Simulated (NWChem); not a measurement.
**the pair BNH2ClF···BH2Cl: a chain of runs**

We compute the energy (singlet B2NH4Cl2F, PBE-D2/STO-3G), then a single-point energy (singlet BNH2ClF, PBE-D2/STO-3G), then a single-point energy (singlet BH2Cl, PBE-D2/STO-3G), then the energy (singlet BNH2ClF, PBE-D2/STO-3G), then the energy (singlet BH2Cl, PBE-D2/STO-3G) of B2Cl2FH4N and its partners. 

The results are computed with NWChem 7.3.0.

## 1. The system as given

B2NH4Cl2F has 10 atoms, charge 0, and is taken as a singlet. The two molecules were placed rigidly side by side, at 0.9 times their contact distance; the pair isn't optimised.

Bond lengths: N1–B2 1.388 Å, B2–F3 1.328 Å, B2–Cl4 1.766 Å, B7–Cl8 1.733 Å, N1–H5 1.003 Å, N1–H6 1.005 Å, B7–H9 1.190 Å, B7–H10 1.190 Å. Angles: N1–B2–F3 120.6°, N1–B2–Cl4 121.2°, F3–B2–Cl4 118.2°, B2–N1–H5 122.7°, B2–N1–H6 122.0°, Cl8–B7–H9 118.1°, Cl8–B7–H10 118.1°, H5–N1–H6 115.3°, H9–B7–H10 123.7°.

## 2. A single-point energy at PBE-D2/STO-3G (run 1)

File a.nw:

```
start a
title "B2Cl2FH4N PBE"
memory stack 880 mb heap 220 mb global 1100 mb

geometry units angstrom noautosym nocenter noautoz
  N    -0.003250    0.781330    0.033200
  B     0.047850   -0.604770    0.070400
  F     0.557750   -1.235070    1.122300
  Cl   -0.559650   -1.578170   -1.271500
  H    -0.381450    1.289530   -0.744900
  H     0.338750    1.347130    0.790500
  B     1.252980   -4.089510    1.949630
  Cl    1.714110   -5.717800    2.323470
  H     0.983680   -3.827940    0.820190
  H     1.223680   -3.296880    2.836890
end

basis "ao basis" spherical bse
  * library STO-3G
end

dft
  xc xpbe96 cpbe96
  mult 1
  disp vdw 2
  grid fine
  convergence energy 1e-08
  maxiter 100
  mulliken
  print low
end

task dft energy
```

Started as:

```
$ nwchem a.nw > a.out
```

The program printed:

```text
[...]
 d= 0,ls=0.0,diis     1  -1113.5681444137 -1.39D+03  6.95D-02  9.84D-01     0.6
[...]
 d= 0,ls=0.0,diis    11  -1113.7773185181 -1.04D-09  4.99D-07  2.77D-10     4.3
         Total DFT energy =    -1113.777318518149
      One electron energy =    -2096.019223722066
           Coulomb energy =      785.827966707218
    Exchange-Corr. energy =      -82.876247238605
 Nuclear repulsion energy =      279.294479916551
    Dispersion correction =       -0.004294181248
[...]
      Total Density - Mulliken Population Analysis
     ---------------------------------------------
    Atom       Charge   Shell Charges
 -----------   ------   -------------------------------------------------------
    1 N    7     7.46   1.99  1.47  4.00
    2 B    5     4.66   1.99  0.76  1.91
    3 F    9     9.07   2.00  1.94  5.14
    4 Cl  17    17.25   2.00  2.00  5.99  1.97  5.29
    5 H    1     0.78   0.78
    6 H    1     0.78   0.78
    7 B    5     4.85   1.99  1.03  1.84
    8 Cl  17    17.13   2.00  2.00  5.98  1.97  5.18
    9 H    1     1.01   1.01
   10 H    1     1.01   1.01
[...]
```

Wall time 5.1 s (1 thread of Intel Xeon 6975P-C (Granite Rapids), shared host); peak memory 0.12 GiB.

## 3. BNH2ClF: the energy at PBE-D2/STO-3G (run 2)

File bclfh2n.nw:

```
echo
start bclfh2n
title "BClFH2N"
memory total 2200 mb
charge 0

geometry noautosym nocenter noautoz
N       -0.003250       0.781330       0.033200
B        0.047850      -0.604770       0.070400
F        0.557750      -1.235070       1.122300
Cl      -0.559650      -1.578170      -1.271500
H       -0.381450       1.289530      -0.744900
H        0.338750       1.347130       0.790500
end

basis spherical bse
* library STO-3G
end

dft
xc xpbe96 cpbe96
mult 1
disp vdw 2
grid fine
convergence energy 1e-08
iterations 100
mulliken
noprint "final vectors analysis"
end

task dft energy
```

Started as:

```
$ nwchem bclfh2n.nw > bclfh2n.out
```

The program printed:

```text
[...]
          Wavefunction type:  closed shell.
          No. of atoms     :     6
          No. of electrons :    40
[...]
          Charge           :     0
          Spin multiplicity:     1
[...]
          AO basis - number of functions:    26
[...]
              XC Information
              --------------
          PerdewBurkeErnzerhof Exchange Functional  1.000
            Perdew 1991 LDA Correlation Functional  1.000 local
           PerdewBurkeErnz. Correlation Functional  1.000 non-local
[...]
 d= 0,ls=0.0,diis     1   -632.9506796464 -7.76D+02  8.75D-02  7.04D-01     0.3
[...]
 d= 0,ls=0.0,diis    10   -633.0918127073 -1.63D-09  1.09D-06  7.31D-10     1.6
         Total DFT energy =     -633.091812707332
      One electron energy =    -1161.105310061806
           Coulomb energy =      435.002201358732
    Exchange-Corr. energy =      -50.136064334003
 Nuclear repulsion energy =      143.149004919417
    Dispersion correction =       -0.001644589672
[...]
      Total Density - Mulliken Population Analysis
     ---------------------------------------------
    Atom       Charge   Shell Charges
 -----------   ------   -------------------------------------------------------
    1 N    7     7.46   1.99  1.47  4.00
    2 B    5     4.65   1.99  0.76  1.91
    3 F    9     9.08   2.00  1.94  5.14
    4 Cl  17    17.25   2.00  2.00  5.99  1.97  5.29
    5 H    1     0.78   0.78
    6 H    1     0.78   0.78
[...]
```

It took 2.1 s on 1 thread of Intel Xeon 6975P-C (Granite Rapids), shared host; peak memory 0.11 GiB.

## 4. BH2Cl: a single-point energy at PBE-D2/STO-3G (run 3)

File input.nw:

```
start input
title "BClH2"
memory total 2200 mb
charge 0
geometry noautosym nocenter noautoz
  B      1.252980    -4.089510     1.949630
  Cl     1.714110    -5.717800     2.323470
  H      0.983680    -3.827940     0.820190
  H      1.223680    -3.296880     2.836890
end
basis spherical bse
  * library STO-3G
end
dft
  xc xpbe96 cpbe96
  mult 1
  disp vdw 2
  grid fine
  convergence energy 1e-08
  iterations 100
  mulliken
  print low
end
task dft
```

Started as:

```
$ nwchem input.nw > input.out
```

The program printed:

```text
[...]
 d= 0,ls=0.0,diis     1   -480.6141616925 -5.18D+02  1.21D-01  2.88D-01     0.1
[...]
 d= 0,ls=0.0,diis     7   -480.6838448150 -8.63D-10  3.62D-07  2.25D-11     0.5
         Total DFT energy =     -480.683844815024
      One electron energy =     -738.132658728420
           Coulomb energy =      252.405173970790
    Exchange-Corr. energy =      -32.738511906607
 Nuclear repulsion energy =       37.783044531738
    Dispersion correction =       -0.000892682524
[...]
      Total Density - Mulliken Population Analysis
     ---------------------------------------------
    Atom       Charge   Shell Charges
 -----------   ------   -------------------------------------------------------
    1 B    5     4.85   1.99  1.03  1.84
    2 Cl  17    17.13   2.00  2.00  5.98  1.97  5.17
    3 H    1     1.01   1.01
    4 H    1     1.01   1.01
[...]
```

Run time: 1 s. Hardware: 1 thread of Intel Xeon 6975P-C (Granite Rapids), shared host; peak memory 0.11 GiB.

## 5. BNH2ClF among ghost functions: a single-point energy at PBE-D2/STO-3G (with ghost functions) (run 4)

File bclfh2n.nw:

```
start bclfh2n
title "BClFH2N"
memory 2200 mb
charge 0

geometry units atomic noautosym nocenter noautoz
  N  -0.00614161  1.47649971  0.06273891
  B   0.09042340 -1.14284967  0.13303672
  F   1.05399475 -2.33394404  2.12083963
  Cl -1.05758523 -2.98230908 -2.40278677
  H  -0.72083603  2.43685853 -1.40765699
  H   0.64014472  2.54570675  1.49382850
  bqB      2.367789    -7.728054     3.684267
  bqCl     3.239198   -10.805076     4.390722
  bqH      1.858886    -7.233758     1.549934
  bqH      2.312420    -6.230200     5.360945
end

basis spherical bse
  N library STO-3G
  B library STO-3G
  F library STO-3G
  Cl library STO-3G
  H library STO-3G
  bqB library B STO-3G
  bqCl library Cl STO-3G
  bqH library H STO-3G
end

dft
  xc xpbe96 cpbe96
  mult 1
  disp vdw 2
  grid fine
  convergence energy 1e-08
  maxiter 100
  mulliken
  print low
end

task dft energy
```

Started as:

```
$ nwchem bclfh2n.nw > bclfh2n.out
```

The program printed:

```text
[...]
 d= 0,ls=0.0,diis     1   -632.9517256962 -7.76D+02  5.41D-02  7.04D-01     0.5
[...]
 d= 0,ls=0.0,diis    10   -633.0927080231 -1.63D-09  6.71D-07  7.25D-10     3.7
         Total DFT energy =     -633.092708023063
      One electron energy =    -1161.088315454558
           Coulomb energy =      434.982602768440
    Exchange-Corr. energy =      -50.134345324062
 Nuclear repulsion energy =      143.148994577138
    Dispersion correction =       -0.001644590019
[...]
      Total Density - Mulliken Population Analysis
     ---------------------------------------------
    Atom       Charge   Shell Charges
 -----------   ------   -------------------------------------------------------
    1 N    7     7.46   1.99  1.47  4.00
    2 B    5     4.65   1.99  0.76  1.91
    3 F    9     9.07   2.00  1.94  5.14
    4 Cl  17    17.25   2.00  2.00  5.99  1.97  5.29
    5 H    1     0.78   0.78
    6 H    1     0.78   0.78
    7 X    0     0.00  -0.00  0.00  0.00
    8 X    0     0.00   0.00  0.00 -0.00  0.00  0.00
    9 X    0     0.00   0.00
   10 X    0     0.00   0.00
[...]
```

Run time: 4.5 s. Hardware: 1 thread of Intel Xeon 6975P-C (Granite Rapids), shared host; peak memory 0.12 GiB.

## 6. BH2Cl among ghost functions: a single-point energy at PBE-D2/STO-3G (with ghost functions) (run 5)

File job.nw:

```
start job
title "BClH2 PBE"
memory 2200 mb

geometry units angstrom noautosym nocenter noautoz
  B        1.252980      -4.089510       1.949630
  Cl       1.714110      -5.717800       2.323470
  H        0.983680      -3.827940       0.820190
  H        1.223680      -3.296880       2.836890
  bqN     -0.003250     0.781330     0.033200
  bqB      0.047850    -0.604770     0.070400
  bqF      0.557750    -1.235070     1.122300
  bqCl    -0.559650    -1.578170    -1.271500
  bqH     -0.381450     1.289530    -0.744900
  bqH      0.338750     1.347130     0.790500
end

basis spherical bse
  B library STO-3G
  Cl library STO-3G
  H library STO-3G
  bqN library N STO-3G
  bqB library B STO-3G
  bqF library F STO-3G
  bqCl library Cl STO-3G
  bqH library H STO-3G
end

dft
  xc xpbe96 cpbe96
  disp vdw 2
  grid fine
  convergence energy 1e-08
  maxiter 100
  mulliken
  noprint "final vectors analysis"
end

task dft energy
```

Started as:

```
$ nwchem job.nw > job.out
```

The program printed:

```text
[...]
          Wavefunction type:  closed shell.
          No. of atoms     :    10
          No. of electrons :    24
[...]
          Charge           :     0
          Spin multiplicity:     1
[...]
          AO basis - number of functions:    42
[...]
              XC Information
              --------------
          PerdewBurkeErnzerhof Exchange Functional  1.000
            Perdew 1991 LDA Correlation Functional  1.000 local
           PerdewBurkeErnz. Correlation Functional  1.000 non-local
[...]
 d= 0,ls=0.0,diis     1   -480.6142225528 -5.18D+02  4.60D-02  2.89D-01     0.5
[...]
 d= 0,ls=0.0,diis     7   -480.6839356354 -8.62D-10  1.43D-07  2.38D-11     2.2
         Total DFT energy =     -480.683935635432
      One electron energy =     -738.129749205353
           Coulomb energy =      252.401860827855
    Exchange-Corr. energy =      -32.738199107149
 Nuclear repulsion energy =       37.783044531738
    Dispersion correction =       -0.000892682524
[...]
      Total Density - Mulliken Population Analysis
     ---------------------------------------------
    Atom       Charge   Shell Charges
 -----------   ------   -------------------------------------------------------
    1 B    5     4.85   1.99  1.03  1.84
    2 Cl  17    17.13   2.00  2.00  5.98  1.97  5.17
    3 H    1     1.01   1.01
    4 H    1     1.01   1.01
    5 X    0     0.00   0.00  0.00  0.00
    6 X    0     0.00   0.00  0.00  0.00
    7 X    0     0.00   0.00  0.00  0.00
    8 X    0     0.00   0.00  0.00 -0.00  0.00  0.00
    9 X    0     0.00   0.00
   10 X    0     0.00   0.00
[...]
```

Wall time 2.7 s (1 thread of Intel Xeon 6975P-C (Granite Rapids), shared host); peak memory 0.12 GiB.

## 7. Results

| quantity | value |
| --- | --- |
| run 1, PBE-D2/STO-3G: total energy | -1113.77732 Eh |
| run 1, PBE-D2/STO-3G: dispersion energy | -11.27 kJ/mol |
| BNH2ClF: total energy | -633.09181 Eh |
| BNH2ClF: dipole moment | 3.27 D |
| BNH2ClF: dispersion energy | -4.32 kJ/mol |
| BH2Cl: total energy | -480.68384 Eh |
| BH2Cl: dispersion energy | -2.34 kJ/mol |
| BNH2ClF among ghost functions: total energy | -633.09271 Eh |
| BNH2ClF among ghost functions: dispersion energy | -4.32 kJ/mol |
| BH2Cl among ghost functions: total energy | -480.68394 Eh |
| BH2Cl among ghost functions: dipole moment | 0.74 D |
| BH2Cl among ghost functions: dispersion energy | -2.34 kJ/mol |
| interaction energy of the rigid parts BNH2ClF and BH2Cl (parts in their own basis; closest atoms 2.64 Å apart) | -0.045 eV |
| interaction energy of the rigid parts BNH2ClF and BH2Cl (parts in the whole basis, counterpoise; closest atoms 2.64 Å apart) | -0.018 eV |

What this shows: The interaction energy of the rigid parts BNH2ClF and BH2Cl (parts in their own basis; closest atoms 2.64 Å apart) is −0.05 eV (−4.4 kJ/mol): the parts attract. Without counterpoise this holds the superposition error of the basis. The interaction energy of the rigid parts BNH2ClF and BH2Cl (parts in the whole basis, counterpoise; closest atoms 2.64 Å apart) is −0.02 eV (−0.4 kcal/mol). The basis-set superposition error is 2.6 kJ/mol. Mulliken charges (run 1, PBE-D2/STO-3G) run from -0.46 on N1 to +0.34 on B2; they depend strongly on the basis. Mulliken charges (BH2Cl) run from -0.13 on Cl2 to +0.15 on B1.
